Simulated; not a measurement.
# Nd3H: further runs on a relaxed guess, part 2 of 2

This session takes a relaxed cell of Nd3H and sets out to compute bands, density of states and charges.

DFT PBE, scalar-relativistic, plane waves, PAW; 4f electrons in the core of a trivalent norm-conserving potential.

**4. Variant: ecutwfc 40.4 Ry, ecutrho_ratio 9**

The input, input.yaml:

```yaml
crystal:
  lattice:
    - [6.1495579448, 0.0, 0.0]
    - [0.0, 6.1495579448, 0.0]
    - [0.0, 0.0, 6.1495579448]
  atoms:
    - { symbol: Nd, position: [0.25, 0.0, 0.5] }
    - { symbol: Nd, position: [0.5, 0.75, 0.0] }
    - { symbol: Nd, position: [0.75, 0.0, 0.5] }
    - { symbol: Nd, position: [0.5, 0.25, 0.0] }
    - { symbol: Nd, position: [0.0, 0.5, 0.75] }
    - { symbol: Nd, position: [0.0, 0.5, 0.25] }
    - { symbol: H, position: [0.0, 0.0, 0.0] }
    - { symbol: H, position: [0.5, 0.5, 0.5] }
basis:
  ecutwfc: "40.4 Ry"
  ecutrho_ratio: 9
kpoints:
  mp_grid: { grid: [6, 6, 6] }
hamiltonian:
  xc: pbe
  pseudopotentials:
    kind: paw
    paw: { Nd: "pseudopotentials/pbe/nc/lanthanide_3plus/Nd.nc.paw" }
scf:
  occupations: { method: gaussian, width: 0.1 }
output:
  forces: true
  eigenvalues: true
  stress: true
```

On the command line:

```sh
$ dft run input.yaml --threads 1 --pin off --max-ram 2560MiB --backend cpu --events-out ev --progress --plain --runs-dir out
```

The program printed:

```text
Warning: basis.ecutwfc = 549.6700021689576 eV is below the records' recommended 653.07327 eV, and the density's cutoff is lower with it unless basis.ecutrho_ratio is high enough to keep the records' density cutoff: compare with a run at a higher cutoff
Warning: RAYON_NUM_THREADS=1 ignored (pool sized by the plan → 1); use --threads N
Nd: read from a norm-conserving record beside PAW files; such a site has no one-centre terms, and under a hybrid no exact exchange with its core (scaled_semilocal), whatever hamiltonian.pseudopotentials.frozen_core_exchange says
Engine: dft, x86_64-unknown-linux-gnu
Pseudopotentials: kind: paw
Pseudopotential: Nd, nc, valence charge 11, recommended cutoff 653.07327 eV (normal), <dir>
Pseudopotential: H, paw, valence charge 1, recommended cutoff 420 eV (normal), H.paw
Functional definition: PBE
  parameter kappa = 0.804
  parameter beta = 0.06672455060314922
  exchange = pbe_x(kappa = kappa, mu = beta*pi^2/3)
  correlation = pbe_c(beta = beta)
Crystal: 8 atoms, lattice volume = 232.558 Å³
Basis set: ecut = 549.6700021689576 eV, 6859 PW (Γ), exchange–correlation on 144×144×144 points (8 copies of the dense FFT grid, shifted against one another)
Bands: 42, of which v1, the nominal top of the filled ones, is band 34 counted from 1 (33 counted from 0)
Symmetry: 48 space group operations
Space group: Pm-3n (ITA 223), of the structure as read, at distance tolerance 6.1e-5 Å
k-points: 20 of 216
Non-local potential: Nd, projectors of the file, l = 0: 2, l = 1: 2, l = 2: 2, l = 3: 1
Non-local potential: H, projectors of the file, l = 0: 2, l = 1: 1
PAW form: soft (Blöchl's): semilocal exchange-correlation on the pseudo side does not see the compensation charge
PAW one-centre angular grid: H, 110 points (default); XC on 64 Gauss nodes
Initial density: superposition of atomic densities (chi_scale 0.1, normalization cell, long waves kept (reshape's long-wave potential 0.00 eV rms))
Initial wavefunctions: pseudopotential atomic-orbital guess
Functional: x = pbe(κ = 0.804, μ = 0.2195149727645171), c = pbe(β = 0.06672455060314922)
SCF iter   1: F=—  HF=-6267.997646 eV  |F-HF|=—  |Δ(HF+E_count)|=         —  Δρ=2.67e-2  dr2=3.54e0  ethr=3.10e-3  ⟨swp⟩=6.5  Hψ=3370  notcnv=0
preconditioner: auto → Kerker (q_TF=auto, 2.223 Å⁻¹)  [metal: Δε(μ)=0.001 eV  Ē_g=2.164 eV  σ=0.100 eV  W_gap=0.00  n_scr=32 (ndim 8)  ℏωp=10.9 eV  f_vac=0.000  D(μ)=9.82/eV (n_scr^D=80)]
SCF iter   2: F=—  HF=-6267.329536 eV  |F-HF|=—  |Δ(HF+E_count)|=   6.68e-1  Δρ=1.65e-2  dr2=1.47e0  ethr=3.10e-3  ⟨swp⟩=1.4  Hψ=1020  notcnv=0
SCF iter   3: F=—  HF=-6266.900412 eV  |F-HF|=—  |Δ(HF+E_count)|=   4.29e-1  Δρ=3.68e-3  dr2=3.82e-2  ethr=2.17e-3  ⟨swp⟩=2.7  Hψ=1162  notcnv=0  defer=13
SCF iter   4: F=—  HF=-6266.898562 eV  |F-HF|=—  |Δ(HF+E_count)|=   1.85e-3  Δρ=9.67e-4  dr2=4.21e-3  ethr=5.62e-5  ⟨swp⟩=2.6  Hψ=1668  notcnv=0  defer=25
SCF iter   5: F=—  HF=-6266.897989 eV  |F-HF|=—  |Δ(HF+E_count)|=   5.73e-4  Δρ=2.36e-4  dr2=1.49e-4  ethr=6.18e-6  ⟨swp⟩=2.0  Hψ=1107  notcnv=0  defer=25
SCF iter   6: F=—  HF=-6266.898047 eV  |F-HF|=—  |Δ(HF+E_count)|=   5.82e-5  Δρ=3.33e-5  dr2=3.43e-6  ethr=2.20e-7  ⟨swp⟩=2.5  Hψ=1499  notcnv=0  defer=25
SCF iter   7: F=—  HF=-6266.898303 eV  |F-HF|=—  |Δ(HF+E_count)|=   2.57e-4  Δρ=8.50e-6  dr2=1.55e-7  ethr=5.05e-9  ⟨swp⟩=2.5  Hψ=1337  notcnv=0  defer=25
SCF iter   8: F=-6266.898304 eV  HF=-6266.898304 eV  |F-HF|=1.87e-9  |Δ(HF+E_count)|=   6.79e-8  Δρ=1.77e-6  dr2=7.78e-9  ethr=1.47e-10  ⟨swp⟩=11.8  Hψ=4010  notcnv=0
SCF 1 converged in 8 iterations: F = -6266.898304 eV  dr2 = 7.78e-9
SCF converged after 8 iterations
Free energy (F): -6266.898304 eV
Harris-Foulkes:  -6266.898304 eV  (|F-HF|=1.87e-9)
Internal energy: -6266.842570 eV  (E = F + TS)
E sigma→0 (E₀):  -6266.870437 eV
Entropy (-TS):   -0.055733 eV (-6.967 meV/atom)
Fermi energy:    9.508653 eV
--- Per-component energies (eV) ---
  E_band       = -522.503958
  E_kinetic    = 1473.364286
  E_local      = -2983.774088  (includes V_loc(G=0)·N_el)
  E_nonlocal   = 315.868841
  E_hartree    = 885.979447
  E_xc         = -1542.176085
  E_vxc        = -1099.049101  (∫ρ·V_xc dr)
  E_paw        = -0.706691  (= ΣΔE_a)
  E_vpaw       = -0.872100  (= ΣTr[D̂ρ^β])
  E_aug_tail   = -0.000000  (compensation charges beyond the density's cutoff)
  E_ewald      = -4415.398279
  E_smearing   = -0.055733  (= −TS)
  E_closure    = -0.000000  (closes the sum)
  Σ components = -6266.898304   (vs F -6266.898304, Δ=0.00e0)
--- Forces (eV/Å), atoms counted from 1 ---
  atom   1  Nd    -0.00000000     0.00000000     0.00000000
  atom   2  Nd    -0.00000000    -0.00000000     0.00000000
  atom   3  Nd    -0.00000000    -0.00000000     0.00000000
  atom   4  Nd     0.00000000    -0.00000000     0.00000000
  atom   5  Nd    -0.00000000     0.00000000     0.00000000
  atom   6  Nd    -0.00000000     0.00000000    -0.00000000
  atom   7  H      0.00000000     0.00000000     0.00000000
  atom   8  H      0.00000000    -0.00000000     0.00000000
  max |Σ_I F_I| component: 8.96e-18 eV/Å
--- Stress (GPa, compression-positive) ---
        0.039349       0.000000       0.000000
        0.000000       0.039349      -0.000000
        0.000000      -0.000000       0.039349
  P = ⅓ Tr σ = 0.0393 GPa (0.393 kbar)
--- Band table (eV; the first three rows and the last of 20) ---
  k-point 0: bands = ["-28.6032", "-28.5152", "-28.5152", "-28.2640", "-28.2640", "-28.2640", "-10.7433", "-10.7433", "-10.5277", "-9.9681", "-9.9681", "-9.9681", "-9.4732", "-9.4732", "-9.4732", "-9.4219", "-9.4219", "-9.4219", "-9.3082", "-9.3082", "-9.3082", "-8.4738", "-8.4738", "-8.4738", "4.9414", "6.1237", "8.1324", "8.1324", "8.1324", "8.3888", "8.3888", "8.6455", "9.3504", "9.3504", "9.3504", "9.4236", "10.1112", "10.3059", "10.3059", "10.3059", "10.3677", "10.3677"]
  k-point 1: bands = ["-28.5939", "-28.5197", "-28.5025", "-28.2829", "-28.2640", "-28.2640", "-10.7384", "-10.6868", "-10.4752", "-9.9648", "-9.9648", "-9.9243", "-9.5115", "-9.5115", "-9.4624", "-9.4556", "-9.3745", "-9.3745", "-9.3208", "-9.3208", "-9.3195", "-8.6478", "-8.4742", "-8.4742", "5.0816", "6.0694", "8.2129", "8.2162", "8.2274", "8.2274", "8.4805", "8.8499", "9.2439", "9.4473", "9.4473", "9.5041", "9.8030", "9.8030", "9.9308", "10.2841", "10.4018", "10.8881"]
  k-point 2: bands = ["-28.5729", "-28.5323", "-28.4628", "-28.3339", "-28.2639", "-28.2639", "-10.7234", "-10.6727", "-10.1699", "-9.9591", "-9.9591", "-9.8138", "-9.5483", "-9.5409", "-9.5409", "-9.4327", "-9.3535", "-9.3535", "-9.3502", "-9.3185", "-9.3185", "-9.0969", "-8.4752", "-8.4752", "5.4363", "5.9708", "7.7399", "7.9329", "8.4601", "8.4601", "9.0012", "9.2115", "9.2972", "9.2972", "9.5693", "9.6862", "9.7183", "9.8367", "9.8367", "10.1890", "10.5610", "11.0291"]
  k-point 19: bands = ["-28.4071", "-28.4071", "-28.4071", "-28.4071", "-28.4071", "-28.4071", "-9.8655", "-9.8655", "-9.7807", "-9.7807", "-9.7807", "-9.7807", "-9.7807", "-9.7807", "-9.4359", "-9.4359", "-9.4359", "-9.4359", "-9.4359", "-9.4359", "-9.3805", "-9.3805", "-9.3805", "-9.3805", "6.3344", "6.3344", "8.7734", "8.7734", "8.7734", "8.7734", "8.7734", "8.7734", "9.6906", "9.6906", "9.6906", "9.6906", "9.6906", "9.6906", "11.0319", "11.0319", "11.0319", "11.0319"]
```

Wall time 19 s (1 thread of Intel Xeon at 2.70GHz, shared host); peak memory 0.78 GiB.

| run | ending | energy change | pressure (GPa) | gap (eV) | force (eV/Å) | cycles | time |
| --- | --- | --- | --- | --- | --- | --- | --- |
| step 3 | converged | 0 | 0.0 | 0.00 | 0.00 | 8 | 80 s |
| variant | converged | +2.3 meV/atom | 0.0 | 0.00 | 0.00 | 8 | 19 s |

Changing the cutoff and numerical grids moves the energy by +2.3 meV/atom. The log warns that the cutoff is under what these potentials recommend, so the shift holds truncation error.

**5. Summary of results**

What follows sums up all 2 parts.

| quantity | value |
| --- | --- |
| gap | none (metal) |
| states at the Fermi level | 9.87 per eV per cell |

It comes out metallic. Of the projected weight within 0.25 eV of the Fermi level, the largest part is Nd 5d (93 %). Spin-orbit coupling is left out, which matters for the bands of Nd. The lanthanide's 4f electrons sit in the core of its potential, so it is trivalent by construction and shows no f bands or moments.

